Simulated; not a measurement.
**ThSeO (PbFCl type): a single-point run**

The task is a single-point run on ThSeO (PbFCl type). The structure is shown as the input types it.

Program: an electronic-structure code. Level of theory: DFT PBE, scalar-relativistic, plane waves, PAW. These are calculated values, not measurements.

## Step 1: Starting point

Symmetry: P4/nmm, No. 129, tetragonal system. The conventional cell has a = 4.039 Å, b = 4.039 Å, c = 7.103 Å, α = 90.00°, β = 90.00°, γ = 90.00°. Th (site symmetry 4mm) is surrounded by 4 O at 2.42 Å and 5 Se at 3.12 to 3.19 Å. O (site symmetry -4m2) is surrounded by 4 Th at 2.42 Å. Around Se (site symmetry 4mm) lie 5 Th at 3.12 to 3.19 Å.

Structure file:

```
Th O Se
1.0
     4.03868    0.00000    0.00000
     0.00000    4.03868    0.00000
     0.00000    0.00000    7.10298
Th O Se
2 2 2
Direct
  0.50000 0.00000 0.18747
  0.00000 0.50000 0.81253
  0.00000 0.00000 0.00000
  0.50000 0.50000 0.00000
  0.50000 0.00000 0.63636
  0.00000 0.50000 0.36364
```

## Step 2: The run

The input, input.yaml:

```yaml
crystal:
  lattice:
    - [4.038684684, 0.0, 0.0]
    - [0.0, 4.038684684, 0.0]
    - [0.0, 0.0, 7.1029811346]
  atoms:
    - { symbol: Th, position: [0.5, 0.0, 0.1874652538] }
    - { symbol: Th, position: [0.0, 0.5, 0.8125347462] }
    - { symbol: O, position: [0.0, 0.0, 0.0] }
    - { symbol: O, position: [0.5, 0.5, 0.0] }
    - { symbol: Se, position: [0.5, 0.0, 0.6363639263] }
    - { symbol: Se, position: [0.0, 0.5, 0.3636360737] }
basis:
  ecutwfc: 420
  ecutrho_ratio: 4
kpoints:
  mp_grid: { grid: [8, 8, 4] }
hamiltonian:
  xc: pbe
scf:
  occupations: { method: gaussian, width: 0.05 }
  max_iter: 50
output:
  forces: true
  stress: true
magnetization:
  spin_polarized: true
  initial_magnetization: 7
```

Launch:

```console
> dft run input.yaml --threads 4 --pin off --max-ram 6144MiB --backend cpu --events-out ev --progress --plain --runs-dir out
```

What happens when this is run?

The program finished normally, with warnings (seeded moment not kept). Its log warns: «the starting moments were not kept: the SCF closed with an absolute magnetisation of 5.6e-7 μB, where they sum to 7 μB in size (6 sites) ...»

The suspect setting: magnetization.spin_polarized is true; magnetization.initial_magnetization is 7. The danger in general: unrealistic starting moment. The run ends with a total moment of 0.00 μB. It still converged here, which does not make the setting sound.

Run again and compare: delete magnetization.spin_polarized and magnetization.initial_magnetization (the default then holds).
